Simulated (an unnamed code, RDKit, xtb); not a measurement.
# Isomers of CH6FNOSi2, a sample narrowed down

A sample of isomers of CH6FNOSi2 is drawn. Aim: find which of them has the lowest free energy at 298.15 K, then its properties. The sample is small against all isomers, and the most stable one of this formula need not be in it.

Plan: many cheap relaxations first (GFN2-xTB), then density-functional screening, relaxation at PBE-D3(BJ)/def2-SVP, vibrations (at GFN2-xTB) and a final energy. The numbers are computed, not measured.

## 1. Possible bonding patterns

Isomers were taken from a list of plausible structures; this is a sample, not all of them. That gives 3 candidates.

| label | SMILES | spin |
| --- | --- | --- |
| c897 | O=C[SiH2]N[SiH2]F | singlet |
| c947 | O=CN([SiH3])[SiH2]F | singlet |
| c995 | O=C[Si@@H](F)N[SiH3] | singlet |

Candidates are built by distance geometry, with a force field where one applies, in up to four conformers (letters a to d).

## 2. Cheap relaxation of all starts

All 11 starts are relaxed the same way. One of them, c947a (taken from a list of positional isomers, embedded by distance geometry and MMFF94), in full:

Input file start.xyz:

```xyz
12
c947a
C     -0.283439    -0.151454     1.215242
F     -0.980992     0.646889    -2.662156
N     -0.430089    -0.304341    -0.119686
O     -0.712239     0.806788     1.855215
Si     0.113590    -1.682030    -0.971880
Si    -1.263068     0.876231    -1.041596
H      0.189681    -0.981412     1.718685
H      1.153518    -1.439014    -1.914556
H      0.622525    -2.675697     0.061869
H     -1.066138    -2.384527    -1.608466
H     -0.809971     2.212541    -0.758722
H     -2.700908     0.735626    -0.841062
```

On the command line:

```bash
$ xtb start.xyz --gfn 2 --opt
```

Log:

```text
* xtb version 6.7.1
   ID    Z sym.   atoms
    1    6 C      1
    2    9 F      2
    3    7 N      3
    4    8 O      4
    5   14 Si     5, 6
    6    1 H      7-12

           -------------------------------------------------
          |                Calculation Setup                |
           -------------------------------------------------

          program call               : xtb start.xyz --gfn 2 --opt
          coordinate file            : start.xyz
          omp threads                :                     2

molecular fragmentation (1/2 indicates fragments):
111111111212
# atoms in fragment 1/2:    10     2
 fragment masses (1/2) :      121.22        2.02
CMA distance (Bohr)    :   3.138
constraining FC (au)   :  0.0500

           -------------------------------------------------
          |                 G F N 2 - x T B                 |
           -------------------------------------------------

      * Hamiltonian:
        H0-scaling (s, p, d)           1.850000    2.230000    2.230000
        zeta-weighting                 0.500000
      * Dispersion:
        s8                             2.700000
        a1                             0.520000
        a2                             5.000000
        s9                             5.000000
      * Repulsion:
        kExp                           1.500000    1.000000
        rExp                           1.000000
      * Coulomb:
        alpha                          2.000000
        third order                    shell-resolved
        anisotropic                    true
        a3                             3.000000
        a5                             4.000000
        cn-shift                       1.200000
        cn-exp                         4.000000
        max-rad                        5.000000

[... 16 lines left out ...]
          :  -> SCF convergence          0.1000000E-05 Eh   :
[... 13 lines left out ...]
   *** convergence criteria satisfied after 13 iterations ***
[... 68 lines left out ...]
          :   energy convergence         0.5000000E-05 Eh   :
[... 27 lines left out ...]
 * total energy  :   -20.4984365 Eh     change       -0.8222365E-09 Eh
[... 33 lines left out ...]
 * total energy  :   -20.5111971 Eh     change       -0.2777948E-02 Eh
[... 33 lines left out ...]
 * total energy  :   -20.5127576 Eh     change       -0.6455841E-03 Eh
[... 33 lines left out ...]
 * total energy  :   -20.5139998 Eh     change       -0.4337217E-03 Eh
[... 33 lines left out ...]
 * total energy  :   -20.5144610 Eh     change       -0.9555375E-04 Eh
[... 37 lines left out ...]
 * total energy  :   -20.5145217 Eh     change       -0.2025180E-04 Eh
[... 37 lines left out ...]
 * total energy  :   -20.5145488 Eh     change       -0.1346407E-04 Eh
[... 35 lines left out ...]
 * total energy  :   -20.5145551 Eh     change       -0.1123802E-05 Eh
[... 7 lines left out ...]
 total energy gain   :        -0.0161186 Eh      -10.1146 kcal/mol
[... 61 lines left out ...]
          |                Final Singlepoint                |
[... 19 lines left out ...]
          :  -> wf. convergence          0.1000000E-03 e    :
[... 39 lines left out ...]
         :: total energy             -20.514555132665 Eh    ::
[... 65 lines left out ...]
Topologies differ in total number of bonds
Writing topology from bond orders to xtbtopo.mol

molecular dipole:
                 x           y           z       tot (Debye)
 q only:        0.290      -0.678      -0.591
   full:        0.416      -0.818      -0.124       2.353
molecular quadrupole (traceless):
                xx          xy          yy          xz          yz          zz
 q only:        1.506      -1.037       5.615       0.447      -0.609      -7.120
  q+dip:        4.042       2.430       3.858      -0.077      -2.422      -7.900
   full:        2.810       0.725       4.881       0.221      -2.471      -7.691

           -------------------------------------------------
          |                Geometry Summary                 |
           -------------------------------------------------

      molecular mass/u    :      123.2338891
   center of mass at/Å    :       -0.6729943      -0.0932265      -0.5589798
  moments of inertia/u·Å² :        0.1954021E+03   0.2173376E+03   0.4002069E+03
rotational constants/cm⁻¹ :        0.8627152E-01   0.7756428E-01   0.4212229E-01

 * 11 selected distances

     #   Z          #   Z                                           value/Å
     1   6 C        3   7 N                                       1.3280124
     1   6 C        4   8 O                                       1.2185505
     3   7 N        5  14 Si                                      1.7503540
     2   9 F        6  14 Si                                      1.6195006
     3   7 N        6  14 Si                                      1.7762010 (max)
     1   6 C        7   1 H                                       1.0952904 (min)
     5  14 Si       8   1 H                                       1.4596914
     5  14 Si       9   1 H                                       1.4636379
     5  14 Si      10   1 H                                       1.4595843
     6  14 Si      11   1 H                                       1.4456069
     6  14 Si      12   1 H                                       1.4445446

 * 6 distinct bonds (by element types)

   Z      Z             #   av. dist./Å        max./Å        min./Å
   1 H    6 C           1     1.0952904     1.0952904     1.0952904
   6 C    7 N           1     1.3280124     1.3280124     1.3280124
   6 C    8 O           1     1.2185505     1.2185505     1.2185505
   1 H   14 Si          5     1.4546130     1.4636379     1.4445446
   7 N   14 Si          2     1.7632775     1.7762010     1.7503540
   9 F   14 Si          1     1.6195006     1.6195006     1.6195006

optimized geometry written to: xtbopt.xyz

           -------------------------------------------------
          | TOTAL ENERGY              -20.514555132665 Eh   |
          | GRADIENT NORM               0.000667362044 Eh/α |
          | HOMO-LUMO GAP               4.887198289762 eV   |
           -------------------------------------------------

------------------------------------------------------------------------
------------------------------------------------------------------------
 total:
```

Hardware: 2 threads of AMD EPYC (Zen 3), shared host.

## 3. Distinct minima at GFN2-xTB

11 of the 11 relaxations converged; 2 ended on a minimum already found. 9 distinct structures remain:

| label | start | SMILES after | spin | energy (kcal/mol) |
| --- | --- | --- | --- | --- |
| c947a | drawn | O=CN([SiH3])[SiH2]F | singlet | 0.0 |
| c947b | drawn | O=CN([SiH3])[SiH2]F | singlet | 1.2 |
| c947c | drawn | O=CN([SiH3])[SiH2]F | singlet | 1.7 |
| c897b | drawn | O=C[SiH2]N[SiH2]F | singlet | 34.5 |
| c897c | drawn | O=C[SiH2]N[SiH2]F | singlet | 38.1 |
| c897d | drawn | O=C[SiH2]N[SiH2]F | singlet | 39.2 |
| c995c | drawn | O=C[Si@@H](F)N[SiH3] | singlet | 40.4 |
| c995b | drawn | O=C[Si@@H](F)N[SiH3] | singlet | 41.5 |
| c995a | drawn | O=C[Si@@H](F)N[SiH3] | singlet | 41.8 |

## 4. Screening with a density functional

A choice of the minima (the low ones first, few conformers of a pattern, up to a cap) and the lowest that fell apart get a single point at r2SCAN-D4/def2-SVP on the tight-binding geometry, and one at HF/STO-3G for comparison. The lowest singlets are also tried as triplets at the same geometry (label ending in t). Within 40 kcal/mol but not screened, among others: c947c, c897d. The first, c947a:

Input file input.yaml:

```yaml
crystal:
  periodic: [false, false, false]
  atoms:
    - symbol: C
      position_ang: [-0.436223, -0.178861, 1.094303]
    - symbol: F
      position_ang: [-1.265542, 0.609145, -2.466323]
    - symbol: "N"
      position_ang: [-0.453956, -0.430734, -0.209484]
    - symbol: O
      position_ang: [-0.937525, 0.852498, 1.506444]
    - symbol: Si
      position_ang: [0.206812, -1.843440, -1.004084]
    - symbol: Si
      position_ang: [-1.285052, 0.983473, -0.890798]
    - symbol: H
      position_ang: [0.033909, -0.915681, 1.754404]
    - symbol: H
      position_ang: [1.237732, -1.375098, -1.925256]
    - symbol: H
      position_ang: [0.766042, -2.650178, 0.081582]
    - symbol: H
      position_ang: [-0.900799, -2.517759, -1.674068]
    - symbol: H
      position_ang: [-0.447020, 2.157509, -0.795300]
    - symbol: H
      position_ang: [-2.685909, 0.968725, -0.538533]
basis:
  gaussian: {orbitals: def2-SVP}
hamiltonian: {xc: {name: r2SCAN}, dispersion: d4}
scf: {lower_state_search: "off"}
output: {orbitals: {seedname: orbitals}}
```

On the command line:

```bash
$ dft run input.yaml --threads 2 --pin off --max-ram 5220MiB --events-out events.jsonl --progress --plain --runs-dir runs
```

Log:

```text
Warning: RAYON_NUM_THREADS=2 ignored (pool sized by the plan → 2); use --threads N
Functional definition: r2SCAN
  name "r2SCAN"
  parameter k0 = 0.174
  parameter k1 = 0.065
  parameter a1 = 4.9479
  exchange = r2scan_x(k0 = k0, k1 = k1, a1 = a1)
  correlation = r2scan_c
these checks for a lower state are left out or cut short: stability, starts, cluster_reference, orbital_swaps, neighbouring_geometries, increment
1361 factors; their error is unknown
mean field evaluation 1: about -23124.3891 eV, gradient 6.0e1 eV
mean field evaluation 2: about -23111.3737 eV, gradient 9.9e1 eV
mean field evaluation 4: about -23130.7261 eV, gradient 1.0e1 eV
mean field evaluation 8: about -23130.9387 eV, gradient 1.6e-1 eV
mean field evaluation 16: about -23130.8399 eV, gradient 7.3e-5 eV
mean field -23130.83991881 eV, -850.0426883697 hartree, gradient 6.9e-6 eV, S^2 0.000000; 0 other end points of the search recorded, 0 dependent functions left out
reference -23130.83992931 eV, -850.0426887557 hartree; 32, 32 occupied and 90, 90 virtual orbitals, 1361 factors
Total energy: -23130.91714161 eV, -850.0455262555 hartree
Checks for a lower state left out: stability, starts, cluster_reference, orbital_swaps, neighbouring_geometries, increment
```

Wall time 5.4 s (2 threads of AMD EPYC (Zen 3), shared host); peak memory 0.16 GiB.

Relative energies in kcal/mol, each column from its lowest structure that stays in one piece:

| label | SMILES | spin | GFN2-xTB | HF/STO-3G | r2SCAN-D4/def2-SVP |
| --- | --- | --- | --- | --- | --- |
| c947a | O=CN([SiH3])[SiH2]F | singlet | 0.0 | 0.0 | 0.0 |
| c947b | O=CN([SiH3])[SiH2]F | singlet | 1.2 | 1.7 | 3.4 |
| c897b | O=C[SiH2]N[SiH2]F | singlet | 34.5 | 10.6 | 15.0 |
| c897c | O=C[SiH2]N[SiH2]F | singlet | 38.1 | 6.2 | 16.1 |
| c897bt | O=C[SiH2]N[SiH2]F | triplet | – | – | 77.8 |
| c947at | O=CN([SiH3])[SiH2]F | triplet | – | – | 122.3 |

Measured from c947a, GFN2-xTB misplaces c897c by 22 kcal/mol against r2SCAN-D4/def2-SVP, so minima dropped on its energies alone could hide the lowest isomer.

## 5. Refinement at PBE-D3(BJ)/def2-SVP

3 candidates are relaxed at PBE-D3(BJ)/def2-SVP (chosen among the lowest in one piece, one conformer a pattern, with other spins of them). The first, c947a:

Input file input.yaml:

```yaml
crystal:
  periodic: [false, false, false]
  atoms:
    - {symbol: C, position_ang: [-0.436223, -0.178861, 1.094303]}
    - {symbol: F, position_ang: [-1.265542, 0.609145, -2.466323]}
    - {symbol: N, position_ang: [-0.453956, -0.430734, -0.209484]}
    - {symbol: O, position_ang: [-0.937525, 0.852498, 1.506444]}
    - {symbol: Si, position_ang: [0.206812, -1.843440, -1.004084]}
    - {symbol: Si, position_ang: [-1.285052, 0.983473, -0.890798]}
    - {symbol: H, position_ang: [0.033909, -0.915681, 1.754404]}
    - {symbol: H, position_ang: [1.237732, -1.375098, -1.925256]}
    - {symbol: H, position_ang: [0.766042, -2.650178, 0.081582]}
    - {symbol: H, position_ang: [-0.900799, -2.517759, -1.674068]}
    - {symbol: H, position_ang: [-0.447020, 2.157509, -0.795300]}
    - {symbol: H, position_ang: [-2.685909, 0.968725, -0.538533]}
basis:
  gaussian:
    orbitals: def2-SVP
hamiltonian:
  xc: {name: PBE}
  dispersion: d3bj
scf:
  lower_state_search: off
relax:
  f_tol: 0.006
```

On the command line:

```bash
$ dft run input.yaml --threads 2 --pin off --max-ram 5220MiB --events-out events.jsonl --progress --plain --runs-dir runs
```

Log:

```text
Warning: RAYON_NUM_THREADS=2 ignored (pool sized by the plan → 2); use --threads N
The last accepted step is kept in runs//last_step.txt (removed where the run ends without a failure and the disk answers)
Functional definition: PBE
  name "PBE"
  parameter kappa = 0.804
  parameter beta = 0.06672455060314922
  exchange = pbe_x(kappa = kappa, mu = beta*pi^2/3)
  correlation = pbe_c(beta = beta)
these checks for a lower state are left out or cut short: stability, starts, cluster_reference, orbital_swaps, neighbouring_geometries, increment
1361 factors; their error is unknown
mean field evaluation 1: about -23111.5599 eV, gradient 6.5e1 eV
mean field evaluation 2: about -23088.7989 eV, gradient 1.2e2 eV
mean field evaluation 4: about -23119.0753 eV, gradient 1.7e1 eV
mean field evaluation 8: about -23119.6487 eV, gradient 2.3e-1 eV
mean field evaluation 16: about -23119.5551 eV, gradient 1.0e-4 eV
mean field -23119.55508907 eV, -849.6279785261 hartree, gradient 2.0e-6 eV, S^2 0.000000; 0 other end points of the search recorded, 0 dependent functions left out
the calculation of the forces begins
reference -23119.55512531 eV, -849.6279798577 hartree; 32, 32 occupied and 90, 90 virtual orbitals, 1361 factors
relax step   1: F+E_penalty+E_count = -23119.85771754 eV  Δ(F+E_penalty+E_count) = +0.000e0 eV  max|allowed force component| = 1.629e0 eV/Å  Δτ_max = 0.0000 Å  (20 SCF iters, accepted)
these checks for a lower state are left out or cut short: stability, starts, cluster_reference, orbital_swaps, neighbouring_geometries, increment
1361 factors; their error is unknown
mean field -23119.78326915 eV, -849.6363639892 hartree, gradient 1.0e-6 eV, S^2 0.000000; 0 other end points of the search recorded, 0 dependent functions left out
the calculation of the forces begins
reference -23119.78330562 eV, -849.6363653297 hartree; 32, 32 occupied and 90, 90 virtual orbitals, 1361 factors
relax step   2: F+E_penalty+E_count = -23120.08188801 eV  Δ(F+E_penalty+E_count) = -2.242e-1 eV  max|allowed force component| = 5.583e-1 eV/Å  Δτ_max = 0.0960 Å  (22 SCF iters, accepted)
these checks for a lower state are left out or cut short: stability, starts, cluster_reference, orbital_swaps, neighbouring_geometries, increment
1361 factors; their error is unknown
mean field evaluation 32: about -23119.9108 eV, gradient 1.3e-2 eV
mean field -23119.81164680 eV, -849.6374068486 hartree, gradient 1.0e-6 eV, S^2 0.000000; 0 other end points of the search recorded, 0 dependent functions left out
the calculation of the forces begins
reference -23119.81168334 eV, -849.6374081915 hartree; 32, 32 occupied and 90, 90 virtual orbitals, 1361 factors
relax step   3: F+E_penalty+E_count = -23120.10930793 eV  Δ(F+E_penalty+E_count) = -2.742e-2 eV  max|allowed force component| = 1.354e-1 eV/Å  Δτ_max = 0.0345 Å  (22 SCF iters, accepted)
[... 5 lines left out ...]
relax step   4: F+E_penalty+E_count = -23120.11057271 eV  Δ(F+E_penalty+E_count) = -1.265e-3 eV  max|allowed force component| = 1.672e-1 eV/Å  Δτ_max = 0.0196 Å  (23 SCF iters, accepted)
[... 5 lines left out ...]
relax step   5: F+E_penalty+E_count = -23120.11175160 eV  Δ(F+E_penalty+E_count) = -1.179e-3 eV  max|allowed force component| = 1.142e-1 eV/Å  Δτ_max = 0.0197 Å  (22 SCF iters, accepted)
[... 5 lines left out ...]
relax step   6: F+E_penalty+E_count = -23120.11237738 eV  Δ(F+E_penalty+E_count) = -6.258e-4 eV  max|allowed force component| = 6.378e-2 eV/Å  Δτ_max = 0.0037 Å  (24 SCF iters, accepted)
[... 6 lines left out ...]
relax step   7: F+E_penalty+E_count = -23120.11311165 eV  Δ(F+E_penalty+E_count) = -7.343e-4 eV  max|allowed force component| = 2.963e-2 eV/Å  Δτ_max = 0.0229 Å  (22 SCF iters, accepted)
[... 5 lines left out ...]
relax step   8: F+E_penalty+E_count = -23120.11316184 eV  Δ(F+E_penalty+E_count) = -5.018e-5 eV  max|allowed force component| = 2.660e-2 eV/Å  Δτ_max = 0.0065 Å  (23 SCF iters, accepted)
[... 5 lines left out ...]
relax step   9: F+E_penalty+E_count = -23120.11317467 eV  Δ(F+E_penalty+E_count) = -1.283e-5 eV  max|allowed force component| = 1.132e-2 eV/Å  Δτ_max = 0.0028 Å  (14 SCF iters, accepted)
these checks for a lower state are left out or cut short: stability, starts, cluster_reference, orbital_swaps, neighbouring_geometries, increment
1361 factors; their error is unknown
mean field -23119.81442892 eV, -849.6375090899 hartree, gradient 2.3e-6 eV, S^2 0.000000; 0 other end points of the search recorded, 0 dependent functions left out
the calculation of the forces begins
reference -23119.81446530 eV, -849.6375104268 hartree; 32, 32 occupied and 90, 90 virtual orbitals, 1361 factors
relax step  10: F+E_penalty+E_count = -23120.11318025 eV  Δ(F+E_penalty+E_count) = -5.582e-6 eV  max|allowed force component| = 1.757e-3 eV/Å  Δτ_max = 0.0004 Å  (13 SCF iters, accepted)
Total energy: -23120.11321663 eV, -849.6484893356 hartree
Atom 0 at    -0.434899    -0.163122     1.171892 Å, force     0.000680    -0.001757     0.000708 eV/Å
Atom 1 at    -1.235041     0.537191    -2.514496 Å, force     0.000047    -0.000056     0.000024 eV/Å
Atom 2 at    -0.454067    -0.419952    -0.172931 Å, force    -0.000303     0.000749    -0.000408 eV/Å
Atom 3 at    -0.940638     0.879633     1.598092 Å, force    -0.000754     0.001741     0.000211 eV/Å
Atom 4 at     0.207007    -1.846710    -1.022709 Å, force    -0.000155     0.000141    -0.000828 eV/Å
Atom 5 at    -1.292072     0.990022    -0.927029 Å, force     0.000595    -0.001295     0.000147 eV/Å
Atom 6 at     0.047852    -0.924725     1.839010 Å, force    -0.000066     0.000251    -0.000328 eV/Å
Atom 7 at     1.268022    -1.423973    -1.992582 Å, force     0.000396     0.000107     0.000063 eV/Å
Atom 8 at     0.795768    -2.718840     0.048566 Å, force    -0.000035     0.000040     0.000010 eV/Å
Atom 9 at    -0.888762    -2.572473    -1.742209 Å, force    -0.000298    -0.000210     0.000135 eV/Å
Atom 10 at    -0.508763     2.253021    -0.805215 Å, force    -0.000020     0.000154     0.000132 eV/Å
Atom 11 at    -2.731938     1.069527    -0.547502 Å, force    -0.000087     0.000136     0.000135 eV/Å
Dipole moment:     0.195709    -0.370712    -0.014357 e Å
Checks for a lower state left out: stability, starts, cluster_reference, orbital_swaps, neighbouring_geometries, increment
```

Wall time 47 s (2 threads of AMD EPYC (Zen 3), shared host); peak memory 0.18 GiB.

Energy change by step (eV): 0.0000, -0.2242, -0.2516, -0.2529, -0.2540, -0.2547, -0.2554, -0.2554, -0.2555, -0.2555.

After the run. Bond lengths: C1–N3 1.369 Å, C1–O4 1.235 Å, N3–Si5 1.787 Å, F2–Si6 1.652 Å, N3–Si6 1.805 Å, C1–H7 1.122 Å, Si5–H8 1.498 Å, Si5–H9 1.502 Å, Si5–H10 1.498 Å, Si6–H11 1.491 Å, Si6–H12 1.491 Å. Some angles: C1–N3–Si5 127.7°, C1–N3–Si6 105.7°, Si5–N3–Si6 126.6°, N3–C1–O4 119.4°, F2–Si6–N3 99.9°, N3–C1–H7 117.6°, O4–C1–H7 123.0°, N3–Si5–H8 110.1°, N3–Si5–H9 105.6°, N3–Si5–H10 110.1°.

(Continued in part 2 of 2.)
